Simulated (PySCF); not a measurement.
# FeH3S3−: ligand-field states, part 2 of 2

PySCF 2.14.0. Atoms count from 0. The steps go on from the part before.

## (5) Ligand-field states: state-averaged CASSCF (pyramidal angle at 105°)

The job: settings as JSON, then the geometry in Å.

```
{"job": {"kind": "lf", "basis": {"metal": "x2c-TZVPall", "ligand": "x2c-SVPall"}, "nevpt": true, "reuse": true}, "charge": -1, "metal": "Fe", "open_shell": "d6"}
Fe     0.000000     0.000000     0.000000
S      2.260266     0.000000    -0.605637
H      2.501748     1.320000    -0.670341
S     -1.130133     1.957448    -0.605637
H     -2.394027     1.506577    -0.670341
S     -1.130133    -1.957448    -0.605637
H     -0.107720    -2.826577    -0.670341
```

With the program's defaults for keys left out, this is: state-averaged CASSCF of the metal d shell, SC-NEVPT2 on the averaged canonical orbitals, state-interaction spin-orbit coupling.

The log of the run:

```text
basis functions 117, electrons 78, active (6e, 5o)
start from the orbitals of the previous structure
stage 1: DIIS on the effective Fock matrix, level shift 0.30
cycle   1  E = -2468.1249416326  dE = -2.468e+03  max|g| = 6.474e-01
cycle   2  E = -2468.4542436532  dE = -3.293e-01  max|g| = 2.233e-01
cycle   3  E = -2468.4688324239  dE = -1.459e-02  max|g| = 1.083e-01
cycle   4  E = -2468.5112904082  dE = -4.246e-02  max|g| = 9.648e-02
cycle   5  E = -2468.3891894952  dE =  1.221e-01  max|g| = 2.442e-01
cycle   6  E = -2468.2248018103  dE =  1.644e-01  max|g| = 3.366e-01
cycle   7  E = -2467.8460323599  dE =  3.788e-01  max|g| = 5.113e-01
cycle   8  E = -2467.3041753453  dE =  5.419e-01  max|g| = 8.148e-01
cycle   9  E = -2466.5111899459  dE =  7.930e-01  max|g| = 1.088e+00
cycle  10  E = -2465.9748517557  dE =  5.363e-01  max|g| = 1.265e+00
cycle  11  E = -2465.4142566948  dE =  5.606e-01  max|g| = 1.435e+00
cycle  12  E = -2464.6843416830  dE =  7.299e-01  max|g| = 1.658e+00
cycle  13  E = -2464.7067918979  dE = -2.245e-02  max|g| = 1.604e+00
cycle  14  E = -2465.5939920165  dE = -8.872e-01  max|g| = 1.352e+00
cycle  15  E = -2466.1194524840  dE = -5.255e-01  max|g| = 1.187e+00
stage 2: quasi-Newton rotations from the point of smallest gradient
cycle  17  E = -2468.5207341893  dE = -9.444e-03  max|g| = 1.129e-01
cycle  18  E = -2468.5256871264  dE = -4.953e-03  max|g| = 9.764e-03
cycle  19  E = -2468.5258390576  dE = -1.519e-04  max|g| = 3.184e-03
cycle  20  E = -2468.5258603088  dE = -2.125e-05  max|g| = 7.231e-04
cycle  21  E = -2468.5258617837  dE = -1.475e-06  max|g| = 2.347e-04
cycle  22  E = -2468.5258619003  dE = -1.165e-07  max|g| = 5.449e-05
cycle  23  E = -2468.5258619114  dE = -1.109e-08  max|g| = 1.634e-05
cycle  24  E = -2468.5258619127  dE = -1.318e-09  max|g| = 5.100e-06
converged average energy = -2468.5258619127

 mult deg   label        CASSCF/cm-1   NEVPT2/cm-1
   5   1   5A                  0.0           0.0
   5   2   5E               1213.1        1727.3
   5   2   5E               3668.3        4917.7
   3   1   3A              20896.7       19009.1
   3   2   3E              20735.6       19107.8
   3   2   3E              21172.6       20080.1
   3   1   3A              21824.2       20962.8
   3   2   3E              22351.9       21351.2
   3   2   3E              24221.8       21912.9
   3   1   3A              23158.4       22359.3
   3   2   3E              23059.4       22520.8
   3   1   3A              25085.7       22772.5
   3   1   3A              24833.6       23424.6
   3   1   3A              25842.2       23716.5
   3   2   3E              25598.2       24330.5
   3   2   3E              26547.0       24958.6
   3   1   3A              26631.7       25095.3
   3   1   3A              27196.5       25308.6
   3   2   3E              27177.6       25365.6
   1   1   1A              29658.5       26551.4
   3   2   3E              28388.6       27192.7
   1   1   1A              30270.1       28009.8
   3   2   3E              29508.6       28568.3
   3   1   3A              29460.3       28691.5
   3   1   3A              29425.1       28744.3
   1   2   1E              31004.5       28771.2
   1   1   1A              31563.3       29864.6
   1   2   1E              31792.9       30417.0
   1   2   1E              33023.3       31554.8
   3   2   3E              35124.9       31769.5
   1   1   1A              33357.7       32217.8
   1   2   1E              33391.3       32458.9
   1   1   1A              33436.0       32755.3
   3   1   3A              36145.1       33071.2
   1   1   1A              34526.8       33539.1
   1   1   1A              35015.3       33564.4
   1   2   1E              34734.1       33744.4
   3   2   3E              36499.4       33745.7
   1   2   1E              35344.2       34525.5
   1   2   1E              40819.7       34924.3
   1   2   1E              36396.1       35469.0
   1   1   1A              36535.6       35626.0
   1   1   1A              40192.5       37206.2
   1   1   1A              43806.8       38817.2
   1   2   1E              43779.0       38877.6
   1   1   1A              46990.5       41152.0
   1   1   1A              47172.5       41419.8
   1   2   1E              49509.3       44469.1
   1   1   1A              50604.7       45877.1
   1   2   1E              50591.2       45970.8
   3   1   3A              55846.3       48468.8
   3   1   3A              56057.1       48886.3
   3   2   3E              56726.9       49061.4
   3   1   3A              57682.7       50078.5
   3   2   3E              58420.1       51720.8
   3   2   3E              60400.0       53718.1
   3   1   3A              61852.3       55637.9
   1   2   1E              63981.8       55911.9
   1   1   1A              64310.4       56480.1
   1   2   1E              65605.4       58487.9

spin-orbit levels / cm-1
      0.00  x1  5A 0.96 5E 0.04
     14.64  x2  5A 0.96 5E 0.04
     59.72  x2  5A 0.98
   1667.40  x1  5E 0.99
   1667.77  x1  5E 0.99
   1761.82  x2  5E 0.97
   1833.71  x2  5E 0.98
   1869.54  x1  5E 1.00
   1936.95  x1  5E 0.95 5A 0.04
   1954.12  x2  5E 0.97
   4712.44  x2  5E 0.99
   4869.52  x1  5E 0.99
   4873.43  x1  5E 0.99
   5026.33  x2  5E 0.99
   5176.67  x2  5E 0.99
   5322.47  x1  5E 0.99
   5322.50  x1  5E 0.99
  18893.25  x1  3A 0.65 3E 0.34
  18928.86  x2  3A 0.60 3E 0.39
  19090.22  x2  3E 0.97
  19245.48  x1  3E 0.99
  19314.06  x2  3E 0.59 3A 0.38
  19326.03  x1  3E 0.64 3A 0.33
  20055.30  x1  3E 0.96
  20106.47  x1  3E 0.99
  20155.48  x2  3E 0.95
  20206.63  x2  3E 0.95
  21026.13  x1  3A 0.91 3E 0.06
  21040.11  x2  3A 0.95
  21362.87  x2  3E 0.88 3E 0.07
```

Wall time 6.6 s (1 thread of Intel Xeon Platinum 8488C, shared host); peak memory 0.3 GiB.

Key values:

| quantity | value |
| --- | --- |
| spin-orbit constant ζ | 392 cm⁻¹ |

Powder susceptibility:

| T (K) | χT (cm³ K/mol) | μ(eff) |
| --- | --- | --- |
| 2 | 0.735 | 2.42 |
| 20 | 3.324 | 5.16 |
| 100 | 3.669 | 5.42 |
| 300 | 3.749 | 5.48 |

## (6) Ligand-field states: state-averaged CASSCF (pyramidal angle at 110°)

The job: settings as JSON, then the geometry in Å.

```
{"job": {"kind": "lf", "basis": {"metal": "x2c-TZVPall", "ligand": "x2c-SVPall"}, "nevpt": true, "reuse": true}, "charge": -1, "metal": "Fe", "open_shell": "d6"}
Fe     0.000000     0.000000     0.000000
S      2.198881     0.000000    -0.800327
H      2.433804     1.320000    -0.885832
S     -1.099440     1.904287    -0.800327
H     -2.360055     1.447736    -0.885832
S     -1.099440    -1.904287    -0.800327
H     -0.073748    -2.767736    -0.885832
```

Method: state-averaged CASSCF of the metal d shell, SC-NEVPT2 on the averaged canonical orbitals, state-interaction spin-orbit coupling.

The log of the run:

```text
basis functions 117, electrons 78, active (6e, 5o)
start from the orbitals of the previous structure
stage 1: DIIS on the effective Fock matrix, level shift 0.30
cycle   1  E = -2468.0964021972  dE = -2.468e+03  max|g| = 6.262e-01
cycle   2  E = -2468.4418324616  dE = -3.454e-01  max|g| = 2.188e-01
cycle   3  E = -2468.4541143893  dE = -1.228e-02  max|g| = 1.108e-01
cycle   4  E = -2468.5013287398  dE = -4.721e-02  max|g| = 1.033e-01
cycle   5  E = -2468.3840425074  dE =  1.173e-01  max|g| = 2.263e-01
cycle   6  E = -2468.2279671578  dE =  1.561e-01  max|g| = 3.451e-01
cycle   7  E = -2467.8620203866  dE =  3.659e-01  max|g| = 5.337e-01
cycle   8  E = -2467.3559462340  dE =  5.061e-01  max|g| = 7.779e-01
cycle   9  E = -2466.5815691484  dE =  7.744e-01  max|g| = 1.051e+00
cycle  10  E = -2466.0757171510  dE =  5.059e-01  max|g| = 1.220e+00
cycle  11  E = -2465.6232250444  dE =  4.525e-01  max|g| = 1.360e+00
cycle  12  E = -2465.4064210787  dE =  2.168e-01  max|g| = 1.471e+00
cycle  13  E = -2466.1203091691  dE = -7.139e-01  max|g| = 1.222e+00
cycle  14  E = -2465.0978730586  dE =  1.022e+00  max|g| = 1.577e+00
cycle  15  E = -2464.4827557570  dE =  6.151e-01  max|g| = 1.698e+00
stage 2: quasi-Newton rotations from the point of smallest gradient
cycle  17  E = -2468.5082048319  dE = -6.876e-03  max|g| = 1.238e-01
cycle  18  E = -2468.5142448695  dE = -6.040e-03  max|g| = 6.788e-03
cycle  19  E = -2468.5143690870  dE = -1.242e-04  max|g| = 2.962e-03
cycle  20  E = -2468.5143897654  dE = -2.068e-05  max|g| = 5.221e-04
cycle  21  E = -2468.5143907982  dE = -1.033e-06  max|g| = 2.222e-04
cycle  22  E = -2468.5143909336  dE = -1.354e-07  max|g| = 4.309e-05
cycle  23  E = -2468.5143909417  dE = -8.059e-09  max|g| = 1.324e-05
cycle  24  E = -2468.5143909428  dE = -1.095e-09  max|g| = 3.822e-06
converged average energy = -2468.5143909428

 mult deg   label        CASSCF/cm-1   NEVPT2/cm-1
   5   1   5A                  0.0           0.0
   5   2   5E               1013.4        1384.1
   5   2   5E               3555.6        4878.6
   3   1   3A              20278.3       18005.9
   3   2   3E              20123.1       18017.9
   3   2   3E              20828.6       19494.0
   3   1   3A              21610.4       20678.7
   3   2   3E              22078.0       20862.6
   3   1   3A              22765.7       21622.3
   3   2   3E              24081.5       21843.7
   3   1   3A              24638.4       22138.9
   3   2   3E              23001.3       22516.4
   3   1   3A              25481.0       23282.9
   3   1   3A              25097.9       24141.4
   3   2   3E              26422.0       24630.2
   3   2   3E              25761.9       24672.7
   1   1   1A              28563.2       24694.5
   3   1   3A              26669.0       25203.6
   3   1   3A              27102.5       25242.0
   3   2   3E              27098.7       25638.6
   3   2   3E              28178.0       26949.7
   1   1   1A              29692.7       27070.9
   1   2   1E              30181.7       27505.8
   3   1   3A              29528.5       28837.9
   3   2   3E              29634.6       28886.0
   3   1   3A              29594.8       29028.4
   1   1   1A              31306.7       29680.9
   1   2   1E              31396.8       29862.2
   1   2   1E              32769.0       31120.3
   3   2   3E              34775.0       31288.3
   1   1   1A              33197.4       31904.3
   1   2   1E              33345.3       32363.6
   3   1   3A              35744.3       32542.3
   1   1   1A              33373.7       32691.8
   1   1   1A              34272.0       33212.0
   1   2   1E              34559.4       33572.0
   1   1   1A              34947.7       33674.4
   3   2   3E              36487.9       33801.4
   1   2   1E              40576.5       34685.3
   1   2   1E              35432.9       34795.3
   1   2   1E              36668.4       35905.5
   1   1   1A              36882.5       36098.1
   1   1   1A              40326.6       37577.1
   1   1   1A              43187.2       38098.3
   1   2   1E              44000.4       39262.1
   1   1   1A              47106.7       41396.4
   1   1   1A              47382.0       41833.5
   1   2   1E              49299.8       44271.2
   1   1   1A              50193.2       45367.2
   1   2   1E              50281.8       45620.6
   3   1   3A              55749.1       48289.2
   3   2   3E              56508.1       48778.8
   3   1   3A              56189.1       49126.9
   3   1   3A              57514.1       49965.4
   3   2   3E              58301.7       51666.0
   3   2   3E              59915.8       53077.8
   3   1   3A              61370.3       54963.2
   1   2   1E              63412.6       55180.2
   1   1   1A              63704.8       55688.8
   1   2   1E              65421.9       58299.7

spin-orbit levels / cm-1
      0.00  x1  5A 0.94 5E 0.05
     16.18  x2  5A 0.95 5E 0.05
     66.52  x2  5A 0.97
   1381.78  x1  5E 0.99
   1383.19  x1  5E 0.99
   1459.71  x2  5E 0.97
   1500.13  x2  5E 0.99
   1513.52  x1  5E 1.00
   1576.52  x2  5E 0.95 5A 0.04
   1588.91  x1  5E 0.94 5A 0.05
   4743.81  x2  5E 0.99
   4868.11  x1  5E 0.99
   4874.25  x1  5E 0.99
   4997.88  x2  5E 0.99
   5123.23  x2  5E 0.99
   5246.87  x1  5E 0.99
   5246.91  x1  5E 0.99
  17873.80  x1  3A 0.57 3E 0.42
  17899.63  x2  3A 0.50 3E 0.49
  18007.87  x2  3E 0.98
  18193.06  x1  3E 0.99
  18289.57  x1  3E 0.56 3A 0.41
  18293.58  x2  3E 0.50 3A 0.49
  19509.50  x1  3E 0.97
  19551.79  x1  3E 0.99
  19578.63  x2  3E 0.97
  19605.52  x2  3E 0.97
  20734.97  x1  3A 0.81 3E 0.17
  20767.06  x2  3A 0.97
  20899.11  x2  3E 0.95
```

Run time: 6.2 s. Hardware: 1 thread of Intel Xeon Platinum 8488C, shared host; peak memory 0.3 GiB.

From this job:

| quantity | value |
| --- | --- |
| spin-orbit constant ζ | 392 cm⁻¹ |

Powder susceptibility:

| T (K) | χT (cm³ K/mol) | μ(eff) |
| --- | --- | --- |
| 2 | 0.683 | 2.34 |
| 20 | 3.350 | 5.18 |
| 100 | 3.753 | 5.48 |
| 300 | 3.842 | 5.54 |

## (7) The runs side by side

From the NEVPT2 states (cm⁻¹; the spread is that of the fitted one-electron ligand-field levels):

| step | setting | ground state | next state | orbital spread | Racah B | ζ | μ(eff), 300 K |
| --- | --- | --- | --- | --- | --- | --- | --- |
| 2 | as given | 5A' | 5E'' at 2245 | 4318 | 899 | 391 | 5.39 |
| 3 | pyramidal angle at 95 | 5A | 5E at 2182 | 4296 | 898 | 391 | 5.40 |
| 4 | pyramidal angle at 100 | 5A | 5E at 2002 | 4275 | 896 | 391 | 5.43 |
| 5 | pyramidal angle at 105 | 5A | 5E at 1727 | 4271 | 895 | 392 | 5.48 |
| 6 | pyramidal angle at 110 | 5A | 5E at 1384 | 4294 | 894 | 392 | 5.54 |

## (8) Summary of results

The summary covers parts 1 to 2.

```
                                                         quantity       value
            spin-orbit constant ζ (step 2, state-averaged CASSCF)    391 cm⁻¹
ground multiplicity, μ(eff) at 300 K (step 2, 3 donors at 2.34 Å)  5, 5.39 μB
ground multiplicity, μ(eff) at 300 K (step 3, 3 donors at 2.34 Å)  5, 5.40 μB
ground multiplicity, μ(eff) at 300 K (step 4, 3 donors at 2.34 Å)  5, 5.43 μB
ground multiplicity, μ(eff) at 300 K (step 5, 3 donors at 2.34 Å)  5, 5.48 μB
ground multiplicity, μ(eff) at 300 K (step 6, 3 donors at 2.34 Å)  5, 5.54 μB
```

In words: In step 2, χT goes from 0.80 at 2 K to 3.64 cm³ K/mol at 300 K, as higher levels fill or mix in.
